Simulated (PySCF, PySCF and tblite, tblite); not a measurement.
# C₄H₁₁NOSi: a path driven as rotation about a bond, and NMR exchange

How fast is rotation about a bond in C₄H₁₁NOSi (`C=C(OC)N(C)[SiH3]`), and when do the exchanging lines merge?

Programs: PySCF 2.14.0 with density-fitted response routines of our own, and tblite 0.8.0. All values are computed, except where a source is named. Atoms count from 0 throughout.

## Step 1: The molecule as given

18 atoms, charge 0, multiplicity 1; geometry from: force field or distance geometry start.

Bonds of the start (Å): C0–C1 1.35, C0–H7 1.08, C0–H8 1.08, C1–N4 1.40, C1–O2 1.40, C3–H10 1.08, C3–H11 1.11, C3–H9 1.10, C5–H12 1.10, C5–H13 1.10, C5–H14 1.09, N4–C5 1.48, N4–Si6 1.72, O2–C3 1.41, Si6–H15 1.48, Si6–H16 1.49, Si6–H17 1.48.

## Step 2: GFN2-xTB relaxation, start minimum

The job: settings as JSON, then the geometry in Å.

```
{"job": {"xc": "GFN2-xTB", "basis": "xTB", "kind": "relax"}, "charge": 0, "multiplicity": 1}
C      0.924200    -1.025700    -1.152800
C      0.433200    -0.187800    -0.216000
O      1.273500     0.425500     0.718600
C      2.666200     0.217300     0.654800
N     -0.928800     0.116900    -0.064900
C     -1.948400    -0.575400    -0.880700
Si    -1.615300     1.181500     1.092700
H      1.971700    -1.257400    -1.251400
H      0.274600    -1.505700    -1.875100
H      3.123500     0.793900     1.469300
H      3.081700     0.555800    -0.288500
H      2.902900    -0.847000     0.840800
H     -2.988000    -0.299800    -0.643800
H     -1.867200    -1.660400    -0.732300
H     -1.795000    -0.350500    -1.941100
H     -2.890000     1.714200     0.558600
H     -1.915100     0.397100     2.322000
H     -0.712700     2.313900     1.378100
```

Run with:

```console
> OMP_NUM_THREADS=1 python ens_run.py task.json out
```

The driver reads the study from task.json and runs its stages one after another.

What it wrote:

```text
step      E/eV     max force
  0    -622.80055    1.179
  1    -622.86114    0.776
  2    -622.90333    0.634
  3    -622.94059    0.576
  4    -622.97568    0.452
  5    -622.99777    0.314
  6    -623.01334    0.291
  7    -623.02736    0.314
  8    -623.03722    0.259
  9    -623.04491    0.263
 10    -623.05211    0.241
 11    -623.05957    0.225
 12    -623.06654    0.198
 13    -623.07207    0.148
 14    -623.07609    0.154
 15    -623.07928    0.129
 16    -623.08200    0.142
 17    -623.08469    0.127
 18    -623.08786    0.147
 19    -623.09154    0.133
 20    -623.09504    0.130
 21    -623.09768    0.142
 22    -623.09954    0.102
 23    -623.10115    0.095
 24    -623.10269    0.094
 25    -623.10430    0.113
 26    -623.10641    0.131
 27    -623.10952    0.147
 28    -623.11361    0.188
 29    -623.11785    0.176
 30    -623.12135    0.128
 31    -623.12401    0.112
 32    -623.12662    0.134
 33    -623.12934    0.145
 34    -623.13160    0.133
 35    -623.13386    0.129
 36    -623.13725    0.149
 37    -623.14206    0.195
 38    -623.14741    0.172
 39    -623.15186    0.176
 40    -623.15510    0.152
 41    -623.15817    0.122
 42    -623.16165    0.129
 43    -623.16409    0.135
 44    -623.16511    0.101
 45    -623.16637    0.081
 46    -623.16709    0.072
 47    -623.16833    0.066
 48    -623.16965    0.111
 49    -623.17152    0.151
 50    -623.17333    0.143
 51    -623.17524    0.093
 52    -623.17684    0.074
 53    -623.17780    0.085
 54    -623.17848    0.079
 55    -623.17894    0.050
 56    -623.17924    0.041
 57    -623.17953    0.053
 58    -623.17989    0.068
 59    -623.18029    0.051
 60    -623.18062    0.042
 61    -623.18087    0.040
 62    -623.18110    0.054
 63    -623.18134    0.051
 64    -623.18157    0.044
 65    -623.18180    0.050
 66    -623.18206    0.046
 67    -623.18239    0.062
 68    -623.18274    0.052
 69    -623.18298    0.036
 70    -623.18310    0.035
 71    -623.18320    0.029
 72    -623.18333    0.032
 73    -623.18352    0.033
 74    -623.18366    0.030
 75    -623.18379    0.025
 76    -623.18390    0.025
 77    -623.18402    0.023
 78    -623.18412    0.022
 79    -623.18419    0.021
 80    -623.18423    0.015
 81    -623.18427    0.015
 82    -623.18432    0.019
 83    -623.18439    0.027
 84    -623.18448    0.031
 85    -623.18457    0.024
 86    -623.18465    0.018
 87    -623.18472    0.024
 88    -623.18479    0.027
 89    -623.18486    0.019
 90    -623.18491    0.016
 91    -623.18495    0.016
 92    -623.18499    0.017
 93    -623.18506    0.026
 94    -623.18514    0.027
 95    -623.18520    0.018
 96    -623.18523    0.012
 97    -623.18526    0.014
 98    -623.18529    0.018
 99    -623.18535    0.022
100    -623.18541    0.018
101    -623.18546    0.011
102    -623.18548    0.009
103    -623.18550    0.011
104    -623.18552    0.012
105    -623.18555    0.011
106    -623.18557    0.015
107    -623.18561    0.014
108    -623.18564    0.018
109    -623.18567    0.015
110    -623.18570    0.010
111    -623.18572    0.012
112    -623.18574    0.014
113    -623.18577    0.014
114    -623.18579    0.012
115    -623.18582    0.015
116    -623.18585    0.013
117    -623.18588    0.013
118    -623.18591    0.014
119    -623.18594    0.013
120    -623.18596    0.013
121    -623.18599    0.011
122    -623.18601    0.012
123    -623.18602    0.009
124    -623.18603    0.005
125    -623.18604    0.006
126    -623.18604    0.005
127    -623.18604    0.004
128    -623.18605    0.004
129    -623.18605    0.004
130    -623.18605    0.003
131    -623.18605    0.002
```

Relaxing gained 0.385 eV and moved the atoms by 0.35 Å on average (rms).

## Step 3: Relaxed scan, rotation

The job: settings as JSON, then the geometry in Å.

```
{"job": {"xc": "GFN2-xTB", "basis": "xTB", "coordinate": [["t", [0, 1, 4, 5], 0.25], ["t", [0, 1, 4, 6], 0.25], ["t", [2, 1, 4, 5], 0.25], ["t", [2, 1, 4, 6], 0.25]], "kind": "drive"}, "charge": 0, "multiplicity": 1}
C      0.884889    -1.104446    -1.171606
C      0.346129    -0.280790    -0.273128
O      1.033167     0.405560     0.696457
C      2.426033     0.258666     0.780910
N     -0.979009     0.046324    -0.132231
C     -1.930831    -0.543216    -1.033915
Si    -1.337904     1.161366     1.152149
H      1.938247    -1.302135    -1.205367
H      0.281885    -1.605706    -1.900966
H      2.744034     0.892839     1.607083
H      2.917879     0.586063    -0.140879
H      2.705490    -0.779195     0.989640
H     -2.924493    -0.183249    -0.782069
H     -1.920673    -1.634435    -0.954280
H     -1.708813    -0.269840    -2.069895
H     -2.793529     1.309025     1.049366
H     -0.994433     0.594766     2.455152
H     -0.696828     2.454719     0.921922
```

What it wrote:

```text
point  coordinate     E/eV
  0    -75.300     -623.16606
  1    -60.700     -623.10119
  2    -45.700     -623.00798
  3    -30.400     -622.93888
  4    -15.200     -622.89310
  5      0.100     -622.88331
  6     15.200     -622.89741
  7     30.200     -622.92018
  8     45.200     -622.94120
  9     60.000     -622.94267
 10     74.900     -622.92896
 11     90.000     -622.91962
```

The highest point is number 5, 6.5 kcal/mol above the first.

## Step 4: Nudged elastic band, leg 1

Changed since step 3:

```diff
@@ -1,2 +1,2 @@
-{"job": {"xc": "GFN2-xTB", "basis": "xTB", "coordinate": [["t", [0, 1, 4, 5], 0.25], ["t", [0, 1, 4, 6], 0.25], ["t", [2, 1, 4, 5], 0.25], ["t", [2, 1, 4, 6], 0.25]], "kind": "drive"}, "charge": 0, "multiplicity": 1}
+{"job": {"xc": "GFN2-xTB", "basis": "xTB", "kind": "neb"}, "charge": 0, "multiplicity": 1}
 C      0.884889    -1.104446    -1.171606
```

What it wrote:

```text
image   E - E0 / eV
  0       0.0000
  1       0.1391
  2       0.2783
  3       0.3028
  4       0.2530
  5       0.2197
  6       0.1860
```

The highest point is number 3, 7.0 kcal/mol above the first.

## Step 5: Saddle search, leg 1

The job: settings as JSON, then the geometry in Å.

```
{"job": {"xc": "GFN2-xTB", "basis": "xTB", "kind": "saddle"}, "charge": 0, "multiplicity": 1}
C      1.071021     0.243580    -1.492675
C      0.385827    -0.073277    -0.401718
O      0.896909    -0.590014     0.759609
C      2.293798    -0.673522     0.881960
N     -1.001788     0.129554    -0.314105
C     -1.759438    -1.091766    -0.130725
Si    -1.546616     1.603829     0.406316
H      2.131583     0.109057    -1.586563
H      0.550740     0.658069    -2.333673
H      2.488091    -0.964590     1.913324
H      2.763589     0.294465     0.680583
H      2.712772    -1.425086     0.205286
H     -2.819299    -0.848055    -0.120202
H     -1.506248    -1.599399     0.804387
H     -1.560562    -1.771255    -0.962842
H     -2.932322     1.725600    -0.045526
H     -1.506283     1.644625     1.876563
H     -0.661775     2.628185    -0.139999
```

What it wrote:

```text
step      E/eV     max force
  0    -622.88321   0.0525
  1    -622.88576   0.1317
  2    -622.88534   0.0433
  3    -622.88660   0.0475
  4    -622.88590   0.0669
  5    -622.88473   0.0771
  6    -622.88421   0.0265
  7    -622.88374   0.0424
  8    -622.88382   0.0150
  9    -622.88383   0.0037
lowest wavenumbers (cm-1): -50.5 96.0 116.5 139.7 183.9 203.8
```

Point group C1; 1 imaginary mode, 50i cm⁻¹, carried by C0, C5, Si6, O2. Steps downhill from it reached both ends.

## Step 6: Saddle search, other pyramid

The job: settings as JSON, then the geometry in Å.

```
{"job": {"xc": "GFN2-xTB", "basis": "xTB", "kind": "saddle"}, "charge": 0, "multiplicity": 1}
C      1.051849     0.099903    -1.525143
C      0.391055    -0.032136    -0.383956
O      0.919075    -0.366570     0.834441
C      2.303788    -0.592992     0.913040
N     -0.997857     0.175045    -0.302918
C     -1.361414     1.576902    -0.302345
Si    -2.027439    -1.011342    -1.023602
H      2.111412    -0.043739    -1.619624
H      0.511539     0.371167    -2.411300
H      2.511179    -0.835128     1.954200
H      2.867665     0.300062     0.625704
H      2.606443    -1.430172     0.275769
H     -2.436650     1.662778    -0.164381
H     -1.086275     2.075819    -1.237258
H     -0.855306     2.081980     0.523935
H     -3.343593    -0.720264    -0.453953
H     -2.117726    -0.991137    -2.490844
H     -1.472735    -2.287657    -0.578851
```

What it wrote:

```text
step      E/eV     max force
  0    -622.78815   0.3171
  1    -622.81083   0.1292
  2    -622.81700   0.1111
  3    -622.81880   0.0867
  4    -622.81877   0.1273
  5    -622.81913   0.0266
  6    -622.81932   0.0075
  7    -622.81933   0.0024
lowest wavenumbers (cm-1): -65.7 68.1 78.0 100.0 162.5 195.8
```

Point group C1; 1 imaginary mode, 66i cm⁻¹, carried by C0, C5, O2, Si6. Steps downhill from it reached both ends.

## Step 7: Shieldings, start: PBE0/pcSseg-1

The job: settings as JSON, then the geometry in Å.

```
{"job": {"kind": "nmr", "xc": "PBE0", "basis": "pcSseg-1", "pop": false}, "charge": 0, "multiplicity": 1}
C      0.884889    -1.104446    -1.171606
C      0.346129    -0.280790    -0.273128
O      1.033167     0.405560     0.696457
C      2.426033     0.258666     0.780910
N     -0.979009     0.046324    -0.132231
C     -1.930831    -0.543216    -1.033915
Si    -1.337904     1.161366     1.152149
H      1.938247    -1.302135    -1.205367
H      0.281885    -1.605706    -1.900966
H      2.744034     0.892839     1.607083
H      2.917879     0.586063    -0.140879
H      2.705490    -0.779195     0.989640
H     -2.924493    -0.183249    -0.782069
H     -1.920673    -1.634435    -0.954280
H     -1.708813    -0.269840    -2.069895
H     -2.793529     1.309025     1.049366
H     -0.994433     0.594766     2.455152
H     -0.696828     2.454719     0.921922
```

What it wrote:

```text
coarse grid: 14936 points
cycle   1  E = -577.8686425227  dE =  8.640e-01  |g| = 5.621e-01  |ddm| = 3.694e+00
cycle   2  E = -577.8393330523  dE =  2.931e-02  |g| = 6.913e-01  |ddm| = 9.058e-01
cycle   3  E = -577.9338242992  dE = -9.449e-02  |g| = 7.304e-02  |ddm| = 4.969e-01
cycle   4  E = -577.9345698647  dE = -7.456e-04  |g| = 3.605e-02  |ddm| = 7.042e-02
cycle   5  E = -577.9348395156  dE = -2.697e-04  |g| = 7.706e-03  |ddm| = 3.319e-02
cycle   6  E = -577.9348500628  dE = -1.055e-05  |g| = 2.833e-03  |ddm| = 7.435e-03
cycle   7  E = -577.9348518296  dE = -1.767e-06  |g| = 3.452e-04  |ddm| = 2.435e-03
final grid: 138056 points
cycle   8  E = -577.9856768822  dE = -4.599e-05  |g| = 1.176e-02  |ddm| = 3.320e-02
cycle   9  E = -577.9856503093  dE =  2.657e-05  |g| = 1.697e-02  |ddm| = 1.798e-02
cycle  10  E = -577.9857038485  dE = -5.354e-05  |g| = 1.830e-03  |ddm| = 1.097e-02
cycle  11  E = -577.9857045803  dE = -7.318e-07  |g| = 2.328e-04  |ddm| = 1.632e-03
cycle  12  E = -577.9857045893  dE = -8.962e-09  |g| = 1.346e-04  |ddm| = 3.156e-04
cycle  13  E = -577.9857045930  dE = -3.790e-09  |g| = 4.434e-05  |ddm| = 1.318e-04
cycle  14  E = -577.9857045935  dE = -4.486e-10  |g| = 7.019e-06  |ddm| = 4.439e-05
converged SCF energy = -577.9857045935

GIAO shielding tensors (ppm)
atom      isotropic    diamagn.    paramagn.     s11        s22        s33       span
  0 C      132.914     256.850    -123.937     74.979    139.125    184.636    109.657
  1 C       17.607     251.451    -233.844    -81.307     48.227     85.901    167.208
  2 O      222.553     405.474    -182.921    136.899    243.469    287.292    150.394
  3 C      131.595     243.244    -111.649    101.202    112.318    181.264     80.062
  4 N      201.290     335.270    -133.979    141.773    187.190    274.909    133.136
  5 C      151.352     243.251     -91.898    134.257    136.087    183.712     49.455
  6 Si     404.326     881.859    -477.533    362.171    379.852    470.954    108.783
  7 H       28.704      32.317      -3.613     25.140     27.804     33.169      8.029
  8 H       28.847      32.889      -4.041     25.074     28.313     33.155      8.081
  9 H       27.665      28.827      -1.162     23.348     25.972     33.675     10.328
 10 H       28.011      29.334      -1.322     24.715     25.249     34.070      9.355
 11 H       28.010      29.325      -1.314     24.705     25.237     34.090      9.385
 12 H       28.788      29.616      -0.828     23.530     28.339     34.494     10.964
 13 H       29.021      29.571      -0.550     25.207     26.217     35.639     10.431
 14 H       29.021      29.565      -0.544     25.192     26.210     35.661     10.469
 15 H       27.493      30.932      -3.440     23.809     26.807     31.861      8.052
 16 H       26.941      30.926      -3.985     23.287     25.321     32.216      8.928
 17 H       26.944      30.928      -3.984     23.293     25.320     32.217      8.924
```

Wall time 23 s (1 thread of Arm Neoverse V1, shared host); peak memory 0.84 GiB.

In short: HOMO -5.82 eV, LUMO 1.00 eV; dipole 0.74 D.

## Step 8: Shieldings, saddle of leg 1: PBE0/pcSseg-1

The job: settings as JSON, then the geometry in Å.

```
{"job": {"kind": "nmr", "xc": "PBE0", "basis": "pcSseg-1", "pop": false}, "charge": 0, "multiplicity": 1}
C      1.051849     0.099903    -1.525143
C      0.391055    -0.032136    -0.383956
O      0.919075    -0.366570     0.834441
C      2.303788    -0.592992     0.913040
N     -0.997857     0.175045    -0.302918
C     -1.751054    -1.060227    -0.238333
Si    -1.548848     1.597203     0.509987
H      2.111412    -0.043739    -1.619624
H      0.511539     0.371167    -2.411300
H      2.511179    -0.835128     1.954200
H      2.867665     0.300062     0.625704
H      2.606443    -1.430172     0.275769
H     -2.813176    -0.827278    -0.251590
H     -1.528434    -1.633394     0.667538
H     -1.511189    -1.676580    -1.108137
H     -2.948636     1.711258     0.098802
H     -1.473562     1.579237     1.978103
H     -0.701249     2.664340    -0.016584
```

What it wrote:

```text
coarse grid: 14936 points
cycle   1  E = -577.8554324098  dE =  7.939e-01  |g| = 5.767e-01  |ddm| = 3.681e+00
cycle   2  E = -577.8221708359  dE =  3.326e-02  |g| = 7.286e-01  |ddm| = 9.893e-01
cycle   3  E = -577.9226246743  dE = -1.005e-01  |g| = 8.132e-02  |ddm| = 5.530e-01
cycle   4  E = -577.9235289623  dE = -9.043e-04  |g| = 3.969e-02  |ddm| = 7.631e-02
cycle   5  E = -577.9238516806  dE = -3.227e-04  |g| = 1.204e-02  |ddm| = 3.931e-02
cycle   6  E = -577.9238820507  dE = -3.037e-05  |g| = 3.582e-03  |ddm| = 1.292e-02
cycle   7  E = -577.9238850617  dE = -3.011e-06  |g| = 8.680e-04  |ddm| = 3.834e-03
final grid: 138056 points
cycle   8  E = -577.9743779023  dE = -3.549e-05  |g| = 1.185e-02  |ddm| = 3.021e-02
cycle   9  E = -577.9743479144  dE =  2.999e-05  |g| = 1.752e-02  |ddm| = 1.935e-02
cycle  10  E = -577.9744050405  dE = -5.713e-05  |g| = 1.930e-03  |ddm| = 1.225e-02
cycle  11  E = -577.9744058579  dE = -8.174e-07  |g| = 2.763e-04  |ddm| = 1.790e-03
cycle  12  E = -577.9744058692  dE = -1.124e-08  |g| = 1.764e-04  |ddm| = 3.748e-04
cycle  13  E = -577.9744058764  dE = -7.268e-09  |g| = 3.006e-05  |ddm| = 1.541e-04
cycle  14  E = -577.9744058766  dE = -1.866e-10  |g| = 7.923e-06  |ddm| = 3.756e-05
converged SCF energy = -577.9744058766

GIAO shielding tensors (ppm)
atom      isotropic    diamagn.    paramagn.     s11        s22        s33       span
  0 C      105.908     255.995    -150.087     30.524    120.075    167.125    136.601
  1 C       11.899     253.001    -241.102    -94.787     50.743     79.741    174.528
  2 O      204.259     402.588    -198.329     69.808    262.133    280.837    211.028
  3 C      130.755     244.515    -113.760    102.268    110.387    179.610     77.342
  4 N      213.743     327.946    -114.202    185.978    188.681    266.571     80.593
  5 C      144.646     244.875    -100.229    118.971    128.446    186.521     67.550
  6 Si     393.508     881.766    -488.258    348.790    357.069    474.666    125.877
  7 H       28.030      32.217      -4.187     25.271     26.091     32.727      7.456
  8 H       27.407      32.343      -4.936     24.945     25.998     31.278      6.333
  9 H       27.663      28.720      -1.058     23.516     25.935     33.537     10.020
 10 H       28.216      29.730      -1.514     25.002     25.777     33.869      8.867
 11 H       28.262      29.529      -1.267     25.062     25.720     34.004      8.942
 12 H       28.932      29.957      -1.025     24.803     27.029     34.962     10.159
 13 H       28.604      30.291      -1.687     23.889     27.340     34.584     10.696
 14 H       28.966      29.673      -0.707     24.735     27.019     35.144     10.409
 15 H       27.199      30.575      -3.376     23.799     25.518     32.280      8.480
 16 H       26.950      30.388      -3.438     23.221     25.384     32.246      9.025
 17 H       27.189      30.599      -3.411     23.758     25.867     31.941      8.183
```

Run time: 30 s. Hardware: 1 thread of Arm Neoverse V1, shared host; peak memory 0.89 GiB.

In short: HOMO -6.68 eV, LUMO 0.70 eV; dipole 1.36 D.

The fields below are evaluated on a grid from the run's orbitals.

Frontier orbitals at PBE0/pcSseg-1, with the share of their density that lies nearest to each atom:

| orbital | energy (eV) | lies on |
| --- | --- | --- |
| HOMO | -6.68 | C0 31 %; O2 20 %; C1 16 % |
| LUMO | 0.70 | C1 16 %; Si6 11 %; H15, H16, H17 about 11 % each |

ELF in a plane through or near 7 of the atoms.

Values, 10 rows by 14 columns:
```
0.00 0.00 0.00 0.00 0.00 0.00 0.00 0.00 0.00 0.00 0.00 0.00 0.00 0.00
0.00 0.00 0.00 0.00 0.00 0.00 0.00 0.00 0.08 0.23 0.02 0.00 0.00 0.00
0.00 0.00 0.00 0.00 0.01 0.00 0.00 0.07 0.96 1.00 0.57 0.01 0.00 0.00
0.00 0.00 0.01 0.20 0.25 0.08 0.36 0.01 0.86 0.97 0.40 0.20 0.03 0.00
0.00 0.00 0.02 0.42 0.28 0.79 0.85 0.06 0.53 0.25 0.43 0.79 0.17 0.00
0.00 0.00 0.26 0.98 0.89 0.57 0.66 0.16 0.67 0.25 0.24 0.01 0.00 0.00
0.00 0.00 0.15 0.99 0.68 0.01 0.06 0.05 0.37 0.52 1.00 0.79 0.00 0.00
0.00 0.00 0.00 0.00 0.00 0.00 0.00 0.49 1.00 0.66 0.36 0.07 0.00 0.00
0.00 0.00 0.00 0.00 0.00 0.00 0.00 0.07 0.76 0.21 0.00 0.00 0.00 0.00
0.00 0.00 0.00 0.00 0.00 0.00 0.00 0.00 0.00 0.00 0.00 0.00 0.00 0.00
```
The map spans 11.7 Å across and 9.6 Å up, centred on the molecule. Atoms in the plane (x, y in Å): O2 (-1.0, 0.4), C3 (-2.4, 0.5), C5 (1.5, -1.2), H11 (-2.9, -0.5), H12 (2.6, -1.2), H14 (1.1, -2.2), H16 (1.7, 2.2).

On the surface of density 0.002 e/bohr³ the electrostatic potential runs from -1.02 V near O2 to 0.91 V near H16.

(Continued in part 2 of 2.)
